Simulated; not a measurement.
# AcSe (PbO type): from the first guess to the electronic structure, part 2 of 3

Task: find the zero-pressure cell of AcSe (PbO type) and describe its electrons. The cell was built by placing the elements on the sites of a structure type; the runs don't test whether it is the stable form.

DFT PBE, scalar-relativistic, plane waves, PAW. Earlier steps stand in the parts before.

**5. Volume 47.689 Å³/atom, shape and atoms relaxed (PBE, 4×4×4 mesh)**

input.yaml

```yaml
crystal:
  lattice:
    - [5.3052617062, 0.0, 0.0]
    - [0.0, 5.3052617062, 0.0]
    - [0.0, 0.0, 6.7774160582]
  atoms:
    - { symbol: Ac, position: [0.5, 0.0, 0.2112468623] }
    - { symbol: Ac, position: [0.0, 0.5, 0.7887531377] }
    - { symbol: Se, position: [0.0, 0.0, 0.0] }
    - { symbol: Se, position: [0.5, 0.5, 0.0] }
basis:
  ecutwfc: 600
  ecutrho_ratio: 5
kpoints:
  mp_grid: { grid: [4, 4, 4] }
hamiltonian:
  xc: pbe
scf:
  occupations: { method: gaussian, width: 0.05 }
output:
  forces: true
  stress: true
  eigenvalues: true
relax:
  f_tol: 0.04
  max_steps: 40
  cell: { stress_tol: 0.4, fix: [volume] }
```

Started as:

```sh
$ dft run input.yaml --threads 2 --pin off --max-ram 3072MiB --backend cpu --events-out ev --progress --plain --runs-dir out
```

Log:

```text
Warning: RAYON_NUM_THREADS=2 ignored (pool sized by the plan → 2); use --threads N
Engine: dft, aarch64-unknown-linux-gnu
Pseudopotentials: kind: paw
Pseudopotential: Ac, paw, valence charge 21, recommended cutoff 590 eV (normal), Ac.paw
Pseudopotential: Se, paw, valence charge 16, recommended cutoff 420 eV (normal), Se.paw
Functional definition: PBE
  parameter kappa = 0.804
  parameter beta = 0.06672455060314922
  exchange = pbe_x(kappa = kappa, mu = beta*pi^2/3)
  correlation = pbe_c(beta = beta)
Crystal: 4 atoms, lattice volume = 190.756 Å³
Basis set: ecut = 600 eV, 6375 PW (Γ), exchange–correlation on 96×96×128 points (8 copies of the dense FFT grid, shifted against one another)
Bands: 45, of which v1, the nominal top of the filled ones, is band 37 counted from 1 (36 counted from 0)
Symmetry: 16 space group operations
Space group: P4/nmm (ITA 129), of the structure as read, at distance tolerance 5.8e-5 Å
k-points: 18 of 64
Non-local potential: Ac, projectors of the file, l = 0: 3, l = 1: 3, l = 2: 3, l = 3: 3
Non-local potential: Se, projectors of the file, l = 0: 2, l = 1: 2, l = 2: 3, l = 3: 1
PAW form: soft (Blöchl's): semilocal exchange-correlation on the pseudo side does not see the compensation charge
PAW one-centre angular grid: Ac, 590 points (default); XC on 64 Gauss nodes
PAW one-centre angular grid: Se, 590 points (default); XC on 64 Gauss nodes
Initial density: superposition of atomic densities (chi_scale 0.1, normalization cell, long waves kept (reshape's long-wave potential 0.05 eV rms))
Initial wavefunctions: pseudopotential atomic-orbital guess
Functional: x = pbe(κ = 0.804, μ = 0.2195149727645171), c = pbe(β = 0.06672455060314922)
SCF iter   1: F=—  HF=-43016.826133 eV  |F-HF|=—  |Δ(HF+E_count)|=         —  Δρ=5.68e-2  dr2=1.31e1  ethr=3.10e-3  ⟨swp⟩=18.2  Hψ=5069  notcnv=0
preconditioner: auto → LDOS  [metal: Δε(μ)=0.009 eV  Ē_g=5.554 eV  σ=0.050 eV  W_gap=0.11  n_scr=36 (ndim 8)  ℏωp=11.4 eV  f_vac=0.167  D(μ)=11.70/eV (n_scr^D=122)  β→1.0]
SCF iter   2: F=—  HF=-43014.169483 eV  |F-HF|=—  |Δ(HF+E_count)|=    2.66e0  Δρ=5.17e-2  dr2=6.91e0  ethr=3.10e-3  ⟨swp⟩=6.2  Hψ=2347  notcnv=0  defer=49
SCF iter   3: F=—  HF=-43012.311970 eV  |F-HF|=—  |Δ(HF+E_count)|=    1.86e0  Δρ=8.17e-3  dr2=2.60e-1  ethr=3.10e-3  ⟨swp⟩=5.1  Hψ=2021  notcnv=0  defer=47
SCF iter   4: F=—  HF=-43012.450036 eV  |F-HF|=—  |Δ(HF+E_count)|=   1.38e-1  Δρ=4.59e-3  dr2=1.26e-1  ethr=3.51e-4  ⟨swp⟩=2.6  Hψ=1513  notcnv=0  defer=48
SCF iter   5: F=—  HF=-43012.510687 eV  |F-HF|=—  |Δ(HF+E_count)|=   6.07e-2  Δρ=2.67e-3  dr2=5.23e-2  ethr=1.70e-4  ⟨swp⟩=4.6  Hψ=1435  notcnv=0  defer=48
SCF iter   6: F=—  HF=-43012.515939 eV  |F-HF|=—  |Δ(HF+E_count)|=   5.25e-3  Δρ=9.13e-4  dr2=1.70e-3  ethr=7.07e-5  ⟨swp⟩=3.7  Hψ=1180  notcnv=0  defer=48
SCF iter   7: F=—  HF=-43012.516834 eV  |F-HF|=—  |Δ(HF+E_count)|=   8.94e-4  Δρ=3.30e-4  dr2=1.80e-4  ethr=2.30e-6  ⟨swp⟩=2.1  Hψ=1542  notcnv=0  defer=48
SCF iter   8: F=—  HF=-43012.516892 eV  |F-HF|=—  |Δ(HF+E_count)|=   5.82e-5  Δρ=1.59e-4  dr2=4.03e-5  ethr=2.44e-7  ⟨swp⟩=2.1  Hψ=1432  notcnv=0  defer=48
SCF iter   9: F=—  HF=-43012.516803 eV  |F-HF|=—  |Δ(HF+E_count)|=   8.93e-5  Δρ=2.71e-5  dr2=1.77e-6  ethr=5.45e-8  ⟨swp⟩=2.0  Hψ=1425  notcnv=0  defer=48
SCF iter  10: F=—  HF=-43012.516804 eV  |F-HF|=—  |Δ(HF+E_count)|=   1.46e-6  Δρ=1.22e-5  dr2=3.16e-7  ethr=2.40e-9  ⟨swp⟩=2.3  Hψ=1438  notcnv=0  defer=48
SCF iter  11: F=-43012.516804 eV  HF=-43012.516804 eV  |F-HF|=2.45e-8  |Δ(HF+E_count)|=   2.46e-7  Δρ=2.98e-6  dr2=3.03e-8  ethr=1.35e-10  ⟨swp⟩=21.0  Hψ=5169  notcnv=0
SCF 1 converged in 11 iterations: F = -43012.516804 eV  dr2 = 3.03e-8
relax step   1: F+E_penalty+E_count = -43012.51680433 eV  Δ(F+E_penalty+E_count) = +0.000e0 eV  max|allowed force component| = 4.242e-1 eV/Å  Δτ_max = 0.0000 Å  P = +0.793 GPa  Ω = 190.756 Å³  fix = [volume]  reactions: volume +0.793 GPa  (11 SCF iters, dr2 threshold 1.00e-7 eV, accepted)
[... 14 lines left out ...]
relax step   2: F+E_penalty+E_count = -43012.45902041 eV  Δ(F+E_penalty+E_count) = +5.778e-2 eV  max|allowed force component| = 7.283e-1 eV/Å  Δτ_max = 0.1814 Å  P = -1.709 GPa  Ω = 190.756 Å³  energy of the carried Pulay correction = +9.325e-19 eV  fix = [volume]  (7 SCF iters, dr2 threshold 4.00e-7 eV, rejected (line search))
[... 15 lines left out ...]
relax step   3: F+E_penalty+E_count = -43012.54621553 eV  Δ(F+E_penalty+E_count) = -2.941e-2 eV  max|allowed force component| = 2.853e-2 eV/Å  Δτ_max = 0.0663 Å  P = -0.262 GPa  Ω = 190.756 Å³  fix = [volume]  reactions: volume -0.262 GPa  (11 SCF iters, accepted)
[... 9 lines left out ...]
relax step   4: F+E_penalty+E_count = -43012.54621894 eV  Δ(F+E_penalty+E_count) = -3.413e-6 eV  max|allowed force component| = 2.853e-2 eV/Å  Δτ_max = 0.0000 Å  P = -0.262 GPa  Ω = 190.756 Å³  fix = [volume]  reactions: volume -0.262 GPa  stress off target by 9.82e-3 GPa on what of the cell is left free  SCF on the basis re-selected at this cell (its energy is not comparable with the rows above)  (4 SCF iters)
basis re-selected at this cell: Δ(F+E_penalty+E_count) = -3.413e-6 eV, ΔP = -0.000 GPa vs the last step (what re-selecting the basis moved, of the pressure what is left beyond the Pulay correction that the steps carried, after the strain that the cell walked since its last selection, with what the two solves' SCF thresholds leave and, on support functions, any second-order correction that the steps lacked; it is no measure of the basis error at this ecutwfc). The dense FFT grid was sized anew with the basis: this SCF ran on 48×48×60 points, the steps before it on 48×48×64, so part of this shift can come from that change (see relax.cell in the input reference). This SCF's stress stands 9.82e-3 GPa from its target on what of the cell is left free (relax.cell.stress_tol is 4.00e-1 GPa) and its largest allowed force component is 2.85e-2 eV/Å (relax.f_tol is 4.00e-2 eV/Å): within both
SCF converged after 4 iterations
Free energy (F): -43012.546219 eV
Harris-Foulkes:  -43012.546219 eV  (|F-HF|=1.75e-10)
Internal energy: -43012.535369 eV  (E = F + TS)
E sigma→0 (E₀):  -43012.540794 eV
Entropy (-TS):   -0.010850 eV (-2.712 meV/atom)
Fermi energy:    7.845028 eV
--- Per-component energies (eV) ---
  E_band       = -2328.530791
  E_kinetic    = 1028.508218
  E_local      = -15158.072537  (includes V_loc(G=0)·N_el)
  E_nonlocal   = 67.747100
  E_hartree    = 6403.333772
  E_xc         = -1443.404164
  E_vxc        = -639.981904  (∫ρ·V_xc dr)
  E_paw        = -27123.058214  (= ΣΔE_a)
  E_vpaw       = -433.399128  (= ΣTr[D̂ρ^β])
  E_aug_tail   = 0.001303  (compensation charges beyond the density's cutoff)
  E_ewald      = -6787.590848
  E_smearing   = -0.010850  (= −TS)
  E_closure    = -0.000000  (closes the sum)
  Σ components = -43012.546219   (vs F -43012.546219, Δ=0.00e0)
--- Forces (eV/Å), atoms counted from 1 ---
  atom   1  Ac     0.00000000     0.00000000    -0.02853008
  atom   2  Ac     0.00000000     0.00000000     0.02853008
  atom   3  Se     0.00000000     0.00000000     0.00000000
  atom   4  Se     0.00000000     0.00000000    -0.00000000
  max |Σ_I F_I| component: 2.17e-19 eV/Å
--- Stress (GPa, compression-positive) ---
       -0.257026       0.000000       0.000000
        0.000000      -0.257026       0.000000
        0.000000       0.000000      -0.271752
  P = ⅓ Tr σ = -0.2619 GPa (-2.619 kbar)
--- Band table (eV; the first three rows and the last of 18) ---
  k-point 0: bands = ["-67.8947", "-67.8947", "-67.8935", "-67.8935", "-67.8867", "-67.8867", "-67.8867", "-67.8867", "-67.8807", "-67.8807", "-40.0515", "-40.0510", "-40.0502", "-40.0502", "-40.0501", "-40.0501", "-40.0476", "-40.0472", "-40.0471", "-40.0460", "-28.6365", "-28.6280", "-8.7186", "-8.4277", "-8.4277", "-8.3101", "-8.3101", "-8.2760", "-5.3133", "-5.2795", "3.5259", "3.6534", "3.6534", "4.1531", "5.4258", "5.4258", "6.5130", "8.5671", "9.1605", "9.1777", "9.7942", "9.8609", "9.8609", "10.5374", "11.0173"]
[... 3 lines left out ...]
--- Relaxed structure (3 steps of the walk, 2 accepted, 1 SCFs on fresh bases) ---
  F+E_penalty+E_count = -43012.54621894 eV   max|allowed force component| = 2.853e-2 eV/Å   (the final SCF, on the basis selected at the relaxed cell)
  cell:  # Å, volume = 190.7558 Å³
    - [5.329317964810925, 0.0, 0.0]
    - [0.0, 5.329317964810925, 0.0]
    - [0.0, 0.0, 6.716368359726029]
  atoms:
    - { symbol: Ac, position: [0.5, -1.4180570652095611e-37, 0.22103217750548423] }
    - { symbol: Ac, position: [1.5598627717305172e-36, 0.5, 0.7789678224945158] }
    - { symbol: Se, position: [-7.090285326047805e-37, -1.4180570652095611e-37, 0.0] }
    - { symbol: Se, position: [0.5, 0.5, 0.0] }
```

Wall time 95 s (2 threads of Arm Neoverse N1, shared host); peak memory 0.94 GiB.

Relaxation path:

```csv
step,energy from step 1 (meV/atom),largest force component (eV/Å),pressure (GPa),volume (Å³/atom)
1,0.0,0.424,0.79,47.689
2,14.4,0.728,-1.71,47.689
3,-7.4,0.029,-0.26,47.689
4,-7.4,0.029,-0.26,47.689
```

Step 1 is the start. Step 2 was tried and not accepted. Step 4 repeats the geometry before it on a plane-wave basis chosen anew for the final cell, which leaves the energy as it was. The run keeps the 16 symmetry operations that it found, so it can't reach a distortion that breaks them.

Result: volume 47.689 Å³/atom, pressure -0.26 GPa, a metal on this mesh.

**6. Stepping to 46.874 Å³/atom, shape and atoms relaxed (PBE, 4×4×4 mesh)**

input.yaml

```yaml
crystal:
  lattice:
    - [5.2987931879, 0.0, 0.0]
    - [0.0, 5.2987931879, 0.0]
    - [0.0, 0.0, 6.6778989632]
  atoms:
    - { symbol: Ac, position: [0.5, 0.0, 0.2210321775] }
    - { symbol: Ac, position: [0.0, 0.5, 0.7789678225] }
    - { symbol: Se, position: [0.0, 0.0, 0.0] }
    - { symbol: Se, position: [0.5, 0.5, 0.0] }
basis:
  ecutwfc: 600
  ecutrho_ratio: 5
kpoints:
  mp_grid: { grid: [4, 4, 4] }
hamiltonian:
  xc: pbe
scf:
  occupations: { method: gaussian, width: 0.05 }
output:
  forces: true
  stress: true
  eigenvalues: true
relax:
  f_tol: 0.01
  max_steps: 40
  cell: { stress_tol: 0.1, fix: [volume] }
```

Started as:

```sh
$ dft run input.yaml --threads 2 --pin off --max-ram 3072MiB --backend cpu --events-out ev --progress --plain --runs-dir out
```

Log, cut to the lines that bear on the results:

```text
Warning: RAYON_NUM_THREADS=2 ignored (pool sized by the plan → 2); use --threads N
[...]
Pseudopotentials: kind: paw
Pseudopotential: Ac, paw, valence charge 21, recommended cutoff 590 eV (normal), Ac.paw
Pseudopotential: Se, paw, valence charge 16, recommended cutoff 420 eV (normal), Se.paw
Functional definition: PBE
[...]
Crystal: 4 atoms, lattice volume = 187.497 Å³
[...]
  cell:  # Å, volume = 187.4968 Å³
    - [5.308698068061133, 0.0, 0.0]
    - [0.0, 5.308698068061133, 0.0]
    - [0.0, 0.0, 6.653003185318772]
  atoms:
    - { symbol: Ac, position: [0.5, 4.436838008724607e-39, 0.22352276298846718] }
    - { symbol: Ac, position: [-6.21157321221445e-38, 0.5, 0.7764772370115327] }
    - { symbol: Se, position: [7.986308415704293e-38, -2.2184190043623034e-38, 2.8840357648423366e-35] }
    - { symbol: Se, position: [0.5, 0.5, 2.8840357648423366e-35] }
```

Wall time 89 s (2 threads of Arm Neoverse N1, shared host); peak memory 0.93 GiB.

Relaxation path:

```csv
step,energy from step 1 (meV/atom),largest force component (eV/Å),pressure (GPa),volume (Å³/atom)
1,0.0,0.112,0.34,46.874
2,0.9,0.196,-0.35,46.874
3,-0.6,0.007,0.06,46.874
4,-0.6,0.007,0.06,46.874
```

Step 1 is the start. Step 2 was tried and not accepted. Step 4 repeats the geometry before it on a plane-wave basis chosen anew for the final cell, which leaves the energy as it was.

In short: volume 46.874 Å³/atom, pressure 0.06 GPa, metallic.

**7. The same volume on a finer mesh, shape and atoms relaxed**

input.yaml

```yaml
crystal:
  lattice:
    - [5.3086980681, 0.0, 0.0]
    - [0.0, 5.3086980681, 0.0]
    - [0.0, 0.0, 6.6530031853]
  atoms:
    - { symbol: Ac, position: [0.5, 0.0, 0.223522763] }
    - { symbol: Ac, position: [0.0, 0.5, 0.776477237] }
    - { symbol: Se, position: [0.0, 0.0, 0.0] }
    - { symbol: Se, position: [0.5, 0.5, 0.0] }
basis:
  ecutwfc: 600
  ecutrho_ratio: 5
kpoints:
  mp_grid: { grid: [6, 6, 6] }
hamiltonian:
  xc: pbe
scf:
  occupations: { method: gaussian, width: 0.05 }
output:
  forces: true
  stress: true
  eigenvalues: true
relax:
  f_tol: 0.01
  max_steps: 40
  cell: { stress_tol: 0.1, fix: [volume] }
```

Started as:

```sh
$ dft run input.yaml --threads 2 --pin off --max-ram 3072MiB --backend cpu --events-out ev --progress --plain --runs-dir out
```

Log, cut to the lines that bear on the results:

```text
Warning: RAYON_NUM_THREADS=2 ignored (pool sized by the plan → 2); use --threads N
[...]
Pseudopotentials: kind: paw
Pseudopotential: Ac, paw, valence charge 21, recommended cutoff 590 eV (normal), Ac.paw
Pseudopotential: Se, paw, valence charge 16, recommended cutoff 420 eV (normal), Se.paw
Functional definition: PBE
[...]
Crystal: 4 atoms, lattice volume = 187.497 Å³
[...]
  cell:  # Å, volume = 187.4968 Å³
    - [5.304018499336867, -2.232923940372517e-35, 0.0]
    - [-2.232923940372517e-35, 5.304018499336867, 0.0]
    - [0.0, 0.0, 6.664747835061833]
  atoms:
    - { symbol: Ac, position: [0.5, -1.7714239321853231e-38, 0.22444110977924822] }
    - { symbol: Ac, position: [7.085695728741259e-38, 0.5, 0.7755588902207518] }
    - { symbol: Se, position: [7.08569572874127e-38, -1.7714239321853174e-38, -1.1579311722817946e-34] }
    - { symbol: Se, position: [0.5, 0.5, 0.0] }
```

Wall time 2.9 min (2 threads of Arm Neoverse N1, shared host); peak memory 1.1 GiB.

How the relaxation went:

```csv
step,energy from step 1 (meV/atom),largest force component (eV/Å),pressure (GPa),volume (Å³/atom)
1,0.0,0.034,0.05,46.874
2,0.0,0.055,-0.13,46.874
3,-0.1,0.001,-0.01,46.874
4,-0.1,0.001,-0.01,46.874
```

Step 1 is the start. Step 2 was tried and not accepted. Step 4 repeats the geometry before it on a plane-wave basis chosen anew for the final cell, which leaves the energy as it was. The run keeps the 16 symmetry operations that it found, so it can't reach a distortion that breaks them.

This gives: volume 46.874 Å³/atom, pressure -0.01 GPa, a metal on this mesh.

**8. The volume search in one table**

```csv
step,level,mesh,relaxed,volume (Å³/atom),pressure (GPa)
2,PBE,4×4×4,nothing,50.542,-3.11
3,PBE,4×4×4,"shape, atoms",50.542,-1.02
4,PBE,4×4×4,"shape, atoms",50.199,-0.93
5,PBE,4×4×4,"shape, atoms",47.689,-0.26
6,PBE,4×4×4,"shape, atoms",46.874,0.06
7,PBE,6×6×6,"shape, atoms",46.874,-0.01
```

How the cell compares, before and after:

| cell as typed | before | after | change |
| --- | --- | --- | --- |
| a (Å) | 5.434 | 5.304 | -2.4 % |
| b (Å) | 5.434 | 5.304 | -2.4 % |
| c (Å) | 6.847 | 6.665 | -2.7 % |
| volume (Å³/atom) | 50.542 | 46.874 | -7.3 % |
| shortest distance (Å) | 3.164 | 3.045 | -3.8 % |
| space group | P4/nmm | P4/nmm | same |

(Part 2 of 3 ends here.)
